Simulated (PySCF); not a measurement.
# C4H12B2: a tour of settings, part 2 of 2

PySCF 2.14.0. Atoms count from 0. The steps go on from the part before.

## Step 5: Nuclear shieldings: BLYP/6-31G

What the job is given:

```
{"job": {"kind": "nmr", "xc": "BLYP", "basis": "6-31G", "pop": true, "scf": {"aux": "def2-universal-jkfit", "guess": "vsap"}}, "charge": 0, "multiplicity": 1}
B     -2.484506    -0.284953     1.068033
C     -2.030151     0.302338    -0.309517
B     -0.836942     1.285471     0.001232
C      0.673553     0.837602    -0.002901
C      1.008746    -0.595111    -0.422097
C      2.497239    -0.893949    -0.278695
H     -2.029727    -1.287604     1.464862
H     -3.265254     0.286874     1.726295
H     -2.843084     0.866137    -0.765709
H     -1.709597    -0.487407    -0.986223
H     -1.073420     2.400870     0.281596
H      1.055347     0.995851     1.013221
H      1.256321     1.527035    -0.623982
H      0.714497    -0.746831    -1.463081
H      0.441160    -1.296036     0.191862
H      3.084624    -0.220394    -0.899903
H      2.815199    -0.768008     0.754484
H      2.717237    -1.915566    -0.581127
```

Method: GIAO BLYP/6-31G NMR shielding, non-relativistic, gas phase.

The program printed:

```text
final grid: 131712 points
cycle   1  E = -203.9636073153  dE =  3.290e+00  |g| = 3.745e+00  |ddm| = 1.224e+01
cycle   2  E = -193.1931355585  dE =  1.077e+01  |g| = 5.812e+00  |ddm| = 1.348e+01
cycle   3  E = -206.2284946916  dE = -1.304e+01  |g| = 2.453e+00  |ddm| = 6.917e+00
cycle   4  E = -208.8827342991  dE = -2.654e+00  |g| = 8.396e-01  |ddm| = 3.396e+00
cycle   5  E = -209.0867596095  dE = -2.040e-01  |g| = 3.746e-01  |ddm| = 1.217e+00
cycle   6  E = -209.1196416540  dE = -3.288e-02  |g| = 1.550e-01  |ddm| = 4.340e-01
cycle   7  E = -209.1259648467  dE = -6.323e-03  |g| = 5.070e-02  |ddm| = 1.948e-01
cycle   8  E = -209.1267641445  dE = -7.993e-04  |g| = 2.177e-02  |ddm| = 6.974e-02
cycle   9  E = -209.1269032834  dE = -1.391e-04  |g| = 5.549e-03  |ddm| = 2.557e-02
cycle  10  E = -209.1269138998  dE = -1.062e-05  |g| = 1.124e-03  |ddm| = 8.995e-03
cycle  11  E = -209.1269142907  dE = -3.909e-07  |g| = 3.744e-04  |ddm| = 1.695e-03
cycle  12  E = -209.1269143280  dE = -3.735e-08  |g| = 7.171e-05  |ddm| = 5.240e-04
cycle  13  E = -209.1269143300  dE = -1.938e-09  |g| = 1.008e-05  |ddm| = 1.474e-04
cycle  14  E = -209.1269143300  dE = -5.343e-12  |g| = 1.030e-05  |ddm| = 2.642e-05
converged SCF energy = -209.1269143300

GIAO shielding tensors (ppm)
atom      isotropic    diamagn.    paramagn.     s11        s22        s33       span
  0 B       32.920     194.651    -161.730    -36.921     -4.905    140.587    177.508
  1 C      131.363     248.943    -117.580     43.500    149.393    201.195    157.695
  2 B       30.187     193.270    -163.083    -36.410      2.927    124.045    160.455
  3 C      151.197     243.010     -91.813    124.067    160.609    168.914     44.847
  4 C      168.397     244.219     -75.822    159.824    169.567    175.801     15.977
  5 C      173.067     244.809     -71.742    160.534    167.585    191.082     30.549
  6 H       24.221      31.617      -7.396     15.716     27.212     29.737     14.022
  7 H       24.281      30.286      -6.005     16.931     26.865     29.048     12.117
  8 H       28.872      29.296      -0.423     26.498     28.109     32.010      5.512
  9 H       28.683      32.830      -4.147     25.937     28.293     31.821      5.884
 10 H       24.486      30.919      -6.433     18.589     27.293     27.575      8.986
 11 H       31.567      30.891       0.676     27.879     30.702     36.121      8.243
 12 H       30.708      30.592       0.115     27.104     29.902     35.118      8.014
 13 H       30.884      32.352      -1.468     26.444     30.600     35.606      9.161
 14 H       30.619      32.986      -2.367     25.612     30.404     35.841     10.229
 15 H       31.889      30.195       1.694     28.571     30.061     37.034      8.463
 16 H       31.971      30.358       1.613     28.781     30.073     37.059      8.277
 17 H       31.587      29.689       1.898     27.349     29.486     37.926     10.577
```

It took 13 s on 1 thread of Intel Xeon Platinum 8488C, shared host.

This run: δ C1 61.5, C3 41.6, C4 24.4, C5 19.8, H6 8.83, H10 8.59 ppm (means over like atoms).

## Step 6: Spin-spin couplings: PBE0/def2-TZVP

The job, as its differences from that of step 5:

```diff
@@ -1,2 +1,2 @@
-{"job": {"kind": "nmr", "xc": "BLYP", "basis": "6-31G", "pop": true, "scf": {"aux": "def2-universal-jkfit", "guess": "vsap"}}, "charge": 0, "multiplicity": 1}
+{"job": {"kind": "j", "xc": "PBE0", "basis": "def2-TZVP", "scf": {"conv": 1e-07}}, "charge": 0, "multiplicity": 1}
 B     -2.484506    -0.284953     1.068033
```

With the program's defaults for keys left out, this is: PBE0/def2-TZVP indirect spin-spin coupling, non-relativistic, gas phase.

The program printed:

```text
final grid: 131712 points
cycle   1  E = -209.0555242322  dE =  2.336e-01  |g| = 4.772e-01  |ddm| = 2.763e+00
cycle   2  E = -209.0446498524  dE =  1.087e-02  |g| = 5.253e-01  |ddm| = 8.002e-01
cycle   3  E = -209.1168880768  dE = -7.224e-02  |g| = 3.546e-02  |ddm| = 4.408e-01
cycle   4  E = -209.1171627053  dE = -2.746e-04  |g| = 1.746e-02  |ddm| = 4.080e-02
cycle   5  E = -209.1172378370  dE = -7.513e-05  |g| = 4.114e-03  |ddm| = 1.373e-02
cycle   6  E = -209.1172418181  dE = -3.981e-06  |g| = 7.017e-04  |ddm| = 2.978e-03
cycle   7  E = -209.1172419372  dE = -1.190e-07  |g| = 1.907e-04  |ddm| = 6.884e-04
cycle   8  E = -209.1172419462  dE = -8.962e-09  |g| = 5.716e-05  |ddm| = 1.636e-04
converged SCF energy = -209.1172419462

Indirect spin-spin couplings (Hz)
  i      j    bonds     total        FC       PSO       DSO        SD
  0 B    1 C    1     34.880    37.964    -3.138     0.144    -0.091
  0 B    2 B    2      0.574    -0.663     0.700     0.020     0.516
  0 B    3 C    3     -0.165    -0.245     0.050    -0.006     0.035
  0 B    6 H    1    121.607   122.404    -1.748     0.404     0.548
  0 B    7 H    1    121.508   122.274    -1.714     0.378     0.570
  0 B    8 H    2     -8.901    -8.116    -0.443    -0.376     0.034
  0 B    9 H    2     -8.644    -7.832    -0.487    -0.352     0.027
  0 B   10 H    3     -0.389    -0.477     0.215    -0.145     0.017
  0 B   11 H    4      2.164     2.093     0.065    -0.015     0.021
  0 B   12 H    4      0.276     0.343     0.291    -0.350    -0.008
  0 B   13 H    5     -0.158    -0.070     0.045    -0.119    -0.014
  1 C    2 B    1     33.994    36.594    -2.742     0.191    -0.049
  1 C    3 C    2      1.584     1.887    -0.312     0.009         -
  1 C    4 C    3      3.149     3.185    -0.066     0.030         -
  1 C    6 H    2      3.234     3.894    -0.478    -0.182         -
  1 C    7 H    2      3.263     3.931    -0.470    -0.198         -
  1 C    8 H    1    115.253   112.644     1.920     0.689         -
  1 C    9 H    1    116.645   114.121     1.786     0.738         -
  1 C   10 H    2      6.190     6.714    -0.378    -0.146         -
  1 C   11 H    3     -0.091    -0.033     0.154    -0.212         -
  1 C   12 H    3      2.461     2.574     0.134    -0.248         -
  2 B    3 C    1     48.746    50.624    -2.296     0.204     0.215
  2 B    4 C    2     -1.555    -1.471    -0.067     0.001    -0.018
  2 B    5 C    3      6.798     6.701     0.120    -0.073     0.050
  2 B    6 H    3     -0.365    -0.481     0.221    -0.129     0.024
  2 B    7 H    3     -0.457    -0.549     0.173    -0.099     0.018
  2 B    8 H    2     -8.688    -8.043    -0.459    -0.227     0.041
  2 B    9 H    2     -8.343    -7.692    -0.477    -0.216     0.041
  2 B   10 H    1    119.905   120.515    -1.771     0.675     0.486
  2 B   11 H    2     -3.715    -3.744    -0.069    -0.128     0.226
  2 B   12 H    2     -4.889    -4.682    -0.174    -0.185     0.153
  2 B   13 H    3      1.501     1.660    -0.126    -0.017    -0.016
  2 B   14 H    3      2.053     2.266    -0.219     0.027    -0.021
  2 B   15 H    4     -0.248    -0.233     0.212    -0.249     0.022
  2 B   16 H    4     -0.256    -0.229     0.195    -0.232     0.009
  2 B   17 H    4      1.228     1.286     0.274    -0.341     0.009
  3 C    4 C    1     29.563    29.692    -0.324     0.196         -
  3 C    5 C    2     -1.337    -1.069    -0.266    -0.002         -
  3 C    8 H    3      3.727     3.865     0.146    -0.283         -
  3 C    9 H    3      3.616     3.709    -0.165     0.072         -
  3 C   10 H    2      6.572     7.013    -0.345    -0.095         -
  3 C   11 H    1    104.157   101.546     1.762     0.848         -
  3 C   12 H    1    108.771   106.292     1.650     0.829         -
  3 C   13 H    2     -3.064    -3.109     0.171    -0.126         -
  3 C   14 H    2     -3.179    -3.200     0.139    -0.118         -
  3 C   15 H    3      2.405     2.427    -0.026     0.003         -
  3 C   16 H    3      2.430     2.449    -0.023     0.004         -
  3 C   17 H    3      9.959    10.104     0.288    -0.434         -
  4 C    5 C    1     30.297    30.363    -0.235     0.168         -
  4 C    6 H    5      0.290     0.266    -0.091     0.115         -
  4 C    8 H    4      0.188     0.222     0.183    -0.217         -
  4 C    9 H    4      0.241     0.125    -0.221     0.337         -
  4 C   10 H    3      5.895     5.998     0.187    -0.290         -
  4 C   11 H    2     -3.994    -4.053     0.161    -0.101         -
  4 C   12 H    2     -3.733    -3.774     0.154    -0.113         -
  4 C   13 H    1    118.336   116.279     1.183     0.874         -
  4 C   14 H    1    119.527   117.507     1.133     0.887         -
  4 C   15 H    2     -4.409    -4.430     0.215    -0.195         -
  4 C   16 H    2     -4.306    -4.328     0.214    -0.193         -
  4 C   17 H    2     -3.276    -3.254     0.188    -0.210         -
  5 C    8 H    5     -0.165    -0.122     0.183    -0.226         -
  5 C   10 H    4      0.303     0.328     0.195    -0.221         -
  5 C   11 H    3      3.424     3.436    -0.047     0.035         -
  5 C   12 H    3      2.738     2.757    -0.025     0.006         -
  5 C   13 H    2     -3.548    -3.518     0.175    -0.204         -
  5 C   14 H    2     -3.488    -3.456     0.168    -0.199         -
  5 C   15 H    1    117.409   115.348     1.433     0.628         -
  5 C   16 H    1    117.583   115.523     1.430     0.630         -
  5 C   17 H    1    116.464   114.408     1.458     0.598         -
  6 H    7 H    2      3.752     4.514     1.374    -2.135         -
  6 H    8 H    3      5.208     5.922     1.375    -2.089         -
  6 H    9 H    3      6.493     6.586     0.060    -0.154         -
  6 H   10 H    4     -0.444    -0.196     0.753    -1.000         -
  6 H   11 H    5     -0.202    -0.228    -0.048     0.074         -
  6 H   12 H    5     -0.206     0.002     0.812    -1.019         -
  6 H   14 H    6      0.258    -0.073    -1.487     1.818         -
  7 H    8 H    3      5.606     5.716     0.194    -0.305         -
  7 H    9 H    3      6.504     7.224     1.362    -2.083         -
  7 H   10 H    4      0.187     0.155     0.100    -0.068         -
  7 H   11 H    5     -0.295    -0.215     0.227    -0.307         -
  7 H   12 H    5     -0.174     0.036     0.737    -0.948         -
  7 H   14 H    6     -0.152    -0.010     0.159    -0.300         -
  8 H    9 H    2      2.404     2.358     2.595    -2.549         -
  8 H   10 H    3      5.078     5.125     0.059    -0.106         -
  8 H   11 H    4     -1.108    -0.782     1.093    -1.419         -
  8 H   12 H    4      2.111     2.353     0.768    -1.010         -
  8 H   14 H    5     -0.180     0.014     0.791    -0.985         -
  8 H   16 H    6     -0.199    -0.028     0.713    -0.885         -
  9 H   10 H    3      5.174     5.836     1.350    -2.012         -
  9 H   11 H    4      1.530     1.773     0.922    -1.165         -
  9 H   12 H    4     -0.445    -0.280     0.592    -0.757         -
  9 H   14 H    5      0.331     0.001    -1.363     1.692         -
 10 H   11 H    3      0.184     0.213     0.290    -0.319         -
 10 H   12 H    3      1.088     1.125     0.236    -0.274         -
 10 H   13 H    4     -0.744    -0.448     0.754    -1.051         -
 10 H   14 H    4     -0.666    -0.341     0.773    -1.099         -
 10 H   17 H    5      0.215     0.419     0.825    -1.028         -
 11 H   12 H    2    -18.938   -19.075     1.963    -1.826         -
 11 H   13 H    3     10.239    10.833     2.164    -2.758         -
 11 H   14 H    3      2.780     2.803     0.392    -0.414         -
 11 H   15 H    4     -0.219    -0.147     0.348    -0.420         -
 11 H   17 H    4     -0.358    -0.027     1.197    -1.528         -
 12 H   13 H    3      3.260     3.262     0.338    -0.341         -
 12 H   14 H    3     11.110    11.704     2.163    -2.756         -
 12 H   16 H    4     -0.276    -0.181     0.454    -0.550         -
 12 H   17 H    4     -0.521    -0.191     1.205    -1.535         -
 13 H   14 H    2    -11.552   -11.487     1.993    -2.058         -
 13 H   15 H    3      3.634     3.698     0.450    -0.514         -
 13 H   16 H    3     11.824    12.477     2.220    -2.873         -
 13 H   17 H    3      2.974     3.037     0.429    -0.492         -
 14 H   15 H    3     11.944    12.594     2.203    -2.854         -
 14 H   16 H    3      3.530     3.592     0.429    -0.490         -
 14 H   17 H    3      2.998     3.058     0.405    -0.464         -
 15 H   16 H    2    -12.068   -11.867     2.431    -2.633         -
 15 H   17 H    2    -12.424   -12.196     2.494    -2.722         -
 16 H   17 H    2    -12.403   -12.175     2.490    -2.718         -
```

It took 49 s on 1 thread of Intel Xeon Platinum 8488C, shared host; peak memory 1 GiB.

The basis is not made for couplings: without tight functions at the nuclei these values are rough.

This run: J(B0,H6) 121.6 Hz, J(B2,H10) 119.9 Hz, J(C4,H13) 118.9 Hz (means over like pairs).

## Step 7: Comparing the runs: NMR shifts

Shifts (ppm) of some atoms, chosen among heavy atoms and hydrogens apart, means over like atoms, with basis size and wall time:

```
           run    C1    C3    C4    C5    H6   H10   H11  functions  time
B97-D/pcSseg-1  60.0  42.0  25.1  20.7  7.76  7.71  1.49        162  24 s
    BLYP/6-31G  61.5  41.6  24.4  19.8  8.83  8.59  1.94         78  13 s
```

## Step 8: Comparing the runs: spin-spin couplings

Couplings (Hz), each a mean over the pairs like the one named, with basis size and wall time:

```
                         run  B0–H6  B2–H10  C4–H13  C5–H15  C1–H8  C3–H11  B2–C3  functions  time
LC-wPBE/pcSseg-0 in methanol  146.2   146.1   125.1   124.9  121.2   112.1   83.1         78  12 s
              PBE0/def2-TZVP  121.6   119.9   118.9   117.2  115.9   106.5   48.7        258  49 s
```

## Step 9: Summary of results

This closing draws on all 2 parts.

| quantity | value |
| --- | --- |
| 13C shifts against TMS (B97-D/pcSseg-1) | 60.0, 42.0, 25.1, 20.7 ppm |
| 1H shifts against TMS (B97-D/pcSseg-1, means over atoms taken as alike) | 7.76, 7.71, 3.86, 1.90, 1.49, 1.14 ppm |
| 11B shifts against BF3·OEt2 (B97-D/pcSseg-1) | 82.2, 79.9 ppm |
| surface potential, least and greatest | -0.29 V and 1.52 V |
| largest coupling of the table (LC-wPBE/pcSseg-0) | 1J(B,H) B0–H6, 146.2 Hz |
| range of the shift of C1 | 60.0 to 61.5 ppm |
| range of J(B0,H6), mean over like pairs | 121.6 to 146.2 Hz |
| property runs in this session | 5, of which 1 failed and 0 gave unsound results |

What this shows: Single values in the summary come from the first run of each kind that ended normally (B97-D/pcSseg-1; LC-wPBE/pcSseg-0), which need not be the best level. At B97-D/pcSseg-1: Shielding is most anisotropic at B0 (span 185 ppm, paramagnetic term -175 ppm). At B97-D/pcSseg-1, counted by nearest atom on the grid, the HOMO lies on C3 22 %; H10 17 %, the LUMO on B0 35 %; B2 24 %. Of the pairs tabulated at LC-wPBE/pcSseg-0, B0–H6 (mean over like pairs) couples most strongly (146.2 Hz; Fermi contact 147.4 Hz). Couplings across rotatable bonds belong to this one conformer; where others are populated, the observed values are averages, and the simulated multiplets take (2 J gauche + J anti)/3 across rotating chain bonds. Among the atoms with a shift in every run: In ppm, C1 moves most: its shift spreads over 1.4 ppm, from 60.0 (B97-D/pcSseg-1) to 61.5 (BLYP/6-31G). The coupling B0–H6, as a mean over pairs of its kind, runs from 121.6 Hz (PBE0/def2-TZVP) to 146.2 Hz (LC-wPBE/pcSseg-0 in methanol). Couplings from bases without tight functions are rough.
